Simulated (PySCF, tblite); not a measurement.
**C3H8B2OSi: geometry, infrared bands and NMR shifts**

What infrared bands and NMR shifts should C3H8B2OSi (`BOB(C)C#C[SiH3]`) show?

Programs: tblite 0.8.0 and PySCF 2.14.0, with density-fitted response routines of our own. Each step states its level of theory. These are calculated values for one molecule in the gas phase, unless marked as measured. Atoms count from 0, in the outputs and in this text.

## 1. Starting geometry

15 atoms, charge 0, multiplicity 1; geometry from: force field or distance geometry start.

Bonds of the start (Å): B0–O1 1.44, O1–B2 1.50, B2–C3 1.61, B2–C4 1.54, C4–C5 1.21, C5–Si6 1.83, B0–H7 1.16, B0–H8 1.18, C3–H9 1.10, C3–H10 1.12, C3–H11 1.09, Si6–H12 1.47, Si6–H13 1.46, Si6–H14 1.47.

## 2. Geometry optimisation with GFN2-xTB

What the job is given:

```
{"job": {"kind": "relax", "xc": "GFN2-xTB", "basis": "xTB"}, "charge": 0, "multiplicity": 1}
B     -1.082700     2.222000     0.036300
O     -2.023900     1.141300     0.218400
B     -1.350200    -0.123100     0.654200
C     -2.215500    -1.413900     0.247900
C      0.147700    -0.226100     0.293400
C      1.313600    -0.296000    -0.017800
Si     3.076200    -0.372500    -0.489300
H     -0.216500     2.211600    -0.740500
H     -1.291600     3.215700     0.637700
H     -1.959700    -1.567100    -0.814100
H     -1.752300    -2.264300     0.812400
H     -3.279900    -1.289300     0.439000
H      3.615300    -1.682600    -0.089100
H      3.759800     0.715100     0.213900
H      3.255400    -0.262700    -1.941300
```

Started as:

```
OMP_NUM_THREADS=1 python probes_run.py task.json out
```

One launch serves the whole session: the jobs run in the order shown.

The log of the run:

```text
step      E/eV     max force
  0    -509.59053    4.338
  1    -510.14481    2.951
  2    -510.34700    5.031
  3    -510.50860    3.639
  4    -510.60452    0.897
  5    -510.64763    0.490
  6    -510.69192    0.584
  7    -510.72070    0.544
  8    -510.76314    0.678
  9    -510.79948    0.572
 10    -510.83103    0.548
 11    -510.85325    0.480
 12    -510.87222    0.358
 13    -510.88786    0.391
 14    -510.90090    0.254
 15    -510.91158    0.246
 16    -510.92169    0.262
 17    -510.93358    0.306
 18    -510.94803    0.355
 19    -510.96644    0.377
 20    -510.99164    0.426
 21    -511.02320    0.458
 22    -511.05375    0.486
 23    -511.07557    0.289
 24    -511.08928    0.318
 25    -511.10203    0.326
 26    -511.11181    0.557
 27    -511.12766    0.530
 28    -511.13853    0.271
 29    -511.15049    0.172
 30    -511.15689    0.242
 31    -511.16919    0.338
 32    -511.17635    0.243
 33    -511.18154    0.189
 34    -511.18585    0.199
 35    -511.19184    0.219
 36    -511.19797    0.249
 37    -511.20230    0.218
 38    -511.20629    0.170
 39    -511.20995    0.157
 40    -511.21596    0.207
 41    -511.22171    0.185
 42    -511.22665    0.196
 43    -511.23033    0.175
 44    -511.23448    0.157
 45    -511.23924    0.153
 46    -511.24390    0.176
 47    -511.24767    0.163
 48    -511.25112    0.155
 49    -511.25532    0.144
 50    -511.26151    0.163
 51    -511.26546    0.137
 52    -511.26833    0.120
 53    -511.27038    0.099
 54    -511.27257    0.101
 55    -511.27472    0.097
 56    -511.27680    0.103
 57    -511.27903    0.120
 58    -511.28156    0.158
 59    -511.28428    0.187
 60    -511.28671    0.108
 61    -511.28903    0.093
 62    -511.29120    0.101
 63    -511.29342    0.139
 64    -511.29549    0.143
 65    -511.29800    0.116
 66    -511.30082    0.108
 67    -511.30379    0.117
 68    -511.30625    0.093
 69    -511.30774    0.109
 70    -511.30866    0.075
 71    -511.30952    0.076
 72    -511.31083    0.099
 73    -511.31184    0.076
 74    -511.31271    0.069
 75    -511.31324    0.053
 76    -511.31360    0.038
 77    -511.31394    0.032
 78    -511.31419    0.028
 79    -511.31436    0.031
 80    -511.31454    0.030
 81    -511.31483    0.044
 82    -511.31535    0.057
 83    -511.31614    0.064
 84    -511.31700    0.081
 85    -511.31776    0.081
 86    -511.31851    0.070
 87    -511.31935    0.056
 88    -511.32016    0.055
 89    -511.32069    0.062
 90    -511.32097    0.051
 91    -511.32122    0.045
 92    -511.32155    0.050
 93    -511.32192    0.043
 94    -511.32225    0.044
 95    -511.32251    0.043
 96    -511.32276    0.042
 97    -511.32308    0.047
 98    -511.32345    0.055
 99    -511.32382    0.043
100    -511.32420    0.047
101    -511.32462    0.047
102    -511.32514    0.047
103    -511.32571    0.053
104    -511.32625    0.055
105    -511.32666    0.043
106    -511.32693    0.043
107    -511.32707    0.029
108    -511.32714    0.047
109    -511.32719    0.018
110    -511.32724    0.026
111    -511.32729    0.030
112    -511.32733    0.019
113    -511.32736    0.011
114    -511.32737    0.010
115    -511.32738    0.008
```

Step by step: (not every step is listed)

```
step  energy from step 0 (eV)  largest force (eV/Å)
   0                   0.0000                4.3379
   1                  -0.5543                2.9507
   2                  -0.7565                5.0312
   3                  -0.9181                3.6394
   4                  -1.0140                0.8967
   5                  -1.0571                0.4903
   6                  -1.1014                0.5841
   7                  -1.1302                0.5435
   8                  -1.1726                0.6780
  18                  -1.3575                0.3546
  28                  -1.5480                0.2712
  38                  -1.6158                0.1697
  48                  -1.6606                0.1550
  58                  -1.6910                0.1580
  68                  -1.7157                0.0928
  78                  -1.7237                0.0282
  88                  -1.7296                0.0552
  98                  -1.7329                0.0553
 108                  -1.7366                0.0471
 110                  -1.7367                0.0258
 111                  -1.7368                0.0297
 112                  -1.7368                0.0194
 113                  -1.7368                0.0107
 114                  -1.7368                0.0100
 115                  -1.7369                0.0080
```

Distances of close pairs at the start and the end, largest changes first:

```
   bond  before (Å)  after (Å)  change (Å)
  O1–B2       1.497      1.307      -0.190
  B0–O1       1.445      1.294      -0.150
 C3–H10       1.121      1.088      -0.033
 C5–Si6       1.826      1.847      +0.021
  B0–H7       1.164      1.181      +0.018
  C3–H9       1.103      1.088      -0.015
  B2–C4       1.544      1.532      -0.012
Si6–H12       1.472      1.466      -0.006
```

The end geometry stands in the next job.

## 3. Vibrational analysis with GFN2-xTB

What the job is given:

```
{"job": {"kind": "ir", "xc": "GFN2-xTB", "basis": "xTB"}, "charge": 0, "multiplicity": 1}
B     -1.924946     2.483563     0.083901
O     -1.470065     1.272021     0.073178
B     -1.017577     0.045621     0.073503
C     -2.005950    -1.203006     0.232088
C      0.483492    -0.218258    -0.083535
C      1.668241    -0.444135    -0.199976
Si     3.473136    -0.791207    -0.384827
H     -2.257189     2.991043    -0.929701
H     -2.007666     3.065788     1.108509
H     -2.034952    -1.783785    -0.688064
H     -1.664262    -1.877504     1.013933
H     -3.022835    -0.897192     0.465501
H      3.740798    -2.149080     0.097507
H      4.222854     0.190268     0.405246
H      3.812508    -0.676146    -1.806141
```

The log of the run:

```text
mode    cm-1     km/mol
  1     -14.4      0.01
  2      57.9      0.17
  3      63.6      0.47
  4      87.3      0.41
  5     132.1      1.07
  6     161.1      1.08
  7     199.4      0.98
  8     257.3      0.12
  9     319.7      2.26
 10     360.9      0.05
 11     427.2      4.09
 12     471.6      8.86
 13     526.8      3.48
 14     536.0     83.22
 15     539.2     89.78
 16     755.3     55.88
 17     785.2    170.18
 18     788.6    174.58
 19     794.7    547.63
 20     860.2     82.95
 21     874.7     35.03
 22     880.7     92.01
 23     949.2     47.41
 24    1083.8    134.59
 25    1138.5    257.16
 26    1255.5      9.66
 27    1378.8     15.46
 28    1488.7      2.11
 29    1492.4     10.93
 30    1608.5    420.51
 31    2237.1    426.71
 32    2239.9    427.10
 33    2248.3     61.92
 34    2255.3     91.47
 35    2529.1    218.33
 36    2534.1    188.51
 37    3020.9     29.59
 38    3036.2     33.24
 39    3039.2     29.44
```

Which atoms move in the most intense modes:

```
cm⁻¹  km/mol                                   atoms
 789   174.6                      H12 50 %, H13 36 %
 795   547.6  H12 25 %, H13 23 %, H14 19 %, Si6 16 %
1138   257.2               B2 42 %, H7 16 %, H8 16 %
1608   420.5               O1 57 %, B0 23 %, B2 19 %
2237   426.7                      H13 74 %, H14 12 %
2240   427.1                      H14 51 %, H12 44 %
2529   218.3                        H8 60 %, H7 36 %
2534   188.5               H7 56 %, H8 33 %, B0 11 %
```

## 4. Shielding tensors: PBE0/pcSseg-1

The job, as its differences from that of step 3:

```diff
@@ -1,2 +1,2 @@
-{"job": {"kind": "ir", "xc": "GFN2-xTB", "basis": "xTB"}, "charge": 0, "multiplicity": 1}
+{"job": {"kind": "nmr", "xc": "PBE0", "basis": "pcSseg-1"}, "charge": 0, "multiplicity": 1}
 B     -1.924946     2.483563     0.083901
```

Method: GIAO PBE0/pcSseg-1 NMR shielding, non-relativistic, gas phase.

The log of the run:

```text
coarse grid: 13104 points
cycle   1  E = -532.9708591208  dE =  6.720e-01  |g| = 6.667e-01  |ddm| = 3.433e+00
cycle   2  E = -532.8745793685  dE =  9.628e-02  |g| = 9.784e-01  |ddm| = 1.103e+00
cycle   3  E = -533.0565873353  dE = -1.820e-01  |g| = 1.621e-01  |ddm| = 6.538e-01
cycle   4  E = -533.0617424382  dE = -5.155e-03  |g| = 5.664e-02  |ddm| = 1.417e-01
cycle   5  E = -533.0621964393  dE = -4.540e-04  |g| = 3.806e-02  |ddm| = 5.817e-02
cycle   6  E = -533.0625581740  dE = -3.617e-04  |g| = 2.790e-03  |ddm| = 2.709e-02
cycle   7  E = -533.0625603440  dE = -2.170e-06  |g| = 8.403e-04  |ddm| = 3.214e-03
final grid: 122152 points
cycle   8  E = -533.1141842780  dE = -3.671e-05  |g| = 1.064e-02  |ddm| = 3.294e-02
cycle   9  E = -533.1141574132  dE =  2.686e-05  |g| = 1.646e-02  |ddm| = 1.512e-02
cycle  10  E = -533.1142061014  dE = -4.869e-05  |g| = 1.275e-03  |ddm| = 8.982e-03
cycle  11  E = -533.1142064868  dE = -3.853e-07  |g| = 2.855e-04  |ddm| = 1.266e-03
cycle  12  E = -533.1142064981  dE = -1.130e-08  |g| = 1.799e-04  |ddm| = 2.815e-04
cycle  13  E = -533.1142065049  dE = -6.792e-09  |g| = 7.303e-05  |ddm| = 1.575e-04
cycle  14  E = -533.1142065063  dE = -1.395e-09  |g| = 8.196e-06  |ddm| = 5.698e-05
cycle  15  E = -533.1142065063  dE = -1.410e-11  |g| = 2.212e-06  |ddm| = 8.590e-06
converged SCF energy = -533.1142065063

GIAO shielding tensors (ppm)
atom      isotropic    diamagn.    paramagn.     s11        s22        s33       span
  0 B       60.181     195.595    -135.414     13.788     55.755    110.999     97.211
  1 O       17.354     388.087    -370.733   -111.104     50.534    112.632    223.737
  2 B       68.016     197.194    -129.178     21.818     74.925    107.305     85.487
  3 C      175.453     252.274     -76.821    159.949    171.005    195.405     35.456
  4 C       63.697     262.263    -198.565    -46.187    -32.643    269.921    316.108
  5 C       75.223     266.368    -191.145    -13.974     11.851    227.792    241.767
  6 Si     448.296     882.323    -434.027    439.719    443.762    461.407     21.687
  7 H       26.270      30.066      -3.796     25.803     26.140     26.868      1.065
  8 H       26.260      30.186      -3.927     25.792     26.112     26.875      1.083
  9 H       30.862      29.998       0.864     27.349     29.160     36.077      8.728
 10 H       30.808      30.553       0.255     27.096     29.637     35.690      8.595
 11 H       31.313      29.019       2.294     27.402     29.160     37.376      9.974
 12 H       27.434      28.834      -1.400     23.975     26.018     32.308      8.333
 13 H       27.467      29.037      -1.569     24.042     25.906     32.453      8.411
 14 H       27.444      28.938      -1.495     24.132     25.886     32.312      8.180
```

It took 31 s on 1 thread of Intel Xeon Platinum 8259CL at 2.50GHz, shared host; peak memory 0.74 GiB.

The references, computed at this level on geometries of the same kind, shield at (ppm): 1H TMS 31.72, 13C TMS 186.9, 29Si TMS 349.2, 17O H2O 336.1, 11B BF3·OEt2 100.1. Their shielding less the atom's gives the shift. The references are single molecules in the gas phase, so shifts against H2O, NH3, PH3, H3PO4 or CFCl3 are not on the usual liquid scales and can be off by tens of ppm. Atoms listed in one row are averaged.

```
        atoms                              environment  σ (ppm)  δ (ppm)  δ scaled to CDCl3
           C4                            alkyne carbon     63.7    123.2              118.4
           C5                            alkyne carbon     75.2    111.7              107.1
           C3                methyl carbon bonded to B    175.5     11.5                9.3
       H7, H8          hydrogen on a boron bonded to O    26.26     5.45                  –
H12, H13, H14        hydrogen on a silicon bonded to C    27.45     4.27                  –
 H9, H10, H11  hydrogen on a methyl carbon bonded to B    30.99     0.72               0.79
           B0                   boron bonded to O, 2 H     60.2     39.9                  –
           B2                   boron bonded to 2 C, O     68.0     32.1                  –
           O1                     oxygen bonded to 2 B     17.4    318.7                  –
          Si6                 silicon bonded to C, 3 H    448.3    -99.1                  –
```

The scaled column applies a straight-line fit of computed shieldings to shifts measured in CDCl3 (root-mean-square error 0.16 ppm for H, 1.9 ppm for C).

Charges from the same density, by scheme (e):

```
atoms  Mulliken    IAO  Hirshfeld  ESP fit
   B0      0.23   0.17       0.19     0.42
   O1     -0.32  -0.30      -0.15    -0.36
   B2      0.51   0.38       0.25     0.77
   C3     -0.53  -0.59      -0.20    -0.78
   C4     -0.09  -0.13      -0.11    -0.39
   C5     -0.39  -0.31      -0.14    -0.11
  Si6      0.52   0.63       0.34     0.43
```

Mayer bond orders: B0–O1 1.23, O1–B2 1.16, B2–C3 1.01, B2–C4 1.00, C4–C5 2.48, C5–Si6 0.97.

## 5. What came out

```
                                                              quantity                   value
                             strongest single infrared mode (GFN2-xTB)    795 cm⁻¹, 548 km/mol
                                          zero-point energy (GFN2-xTB)           62.1 kcal/mol
                                13C shifts against TMS (PBE0/pcSseg-1)  123.2, 111.7, 11.5 ppm
1H shifts against TMS (PBE0/pcSseg-1, means over atoms taken as alike)    5.45, 4.27, 0.72 ppm
                           11B shifts against BF3·OEt2 (PBE0/pcSseg-1)          39.9, 32.1 ppm
                                17O shifts against H2O (PBE0/pcSseg-1)               318.7 ppm
                               29Si shifts against TMS (PBE0/pcSseg-1)               -99.1 ppm
```

**Reading.** The optimisation took 115 steps and gained 1.737 eV; among the close pairs (by a distance rule), O1–B2 changed most, from 1.497 to 1.307 Å. The lowest mode is slightly imaginary (14i cm⁻¹), a soft motion within the noise of the Hessian, so the minimum is not strictly shown. The strongest single mode, at 795 cm⁻¹, is spread over several atoms, H12, H13, H14, Si6 among them. Unscaled tight-binding wavenumbers are off by several per cent, some by more. Its intensities can rank the bands wrongly. At PBE0/pcSseg-1: The widest tensor belongs to C4: span 316 ppm, with a paramagnetic part of -199 ppm.
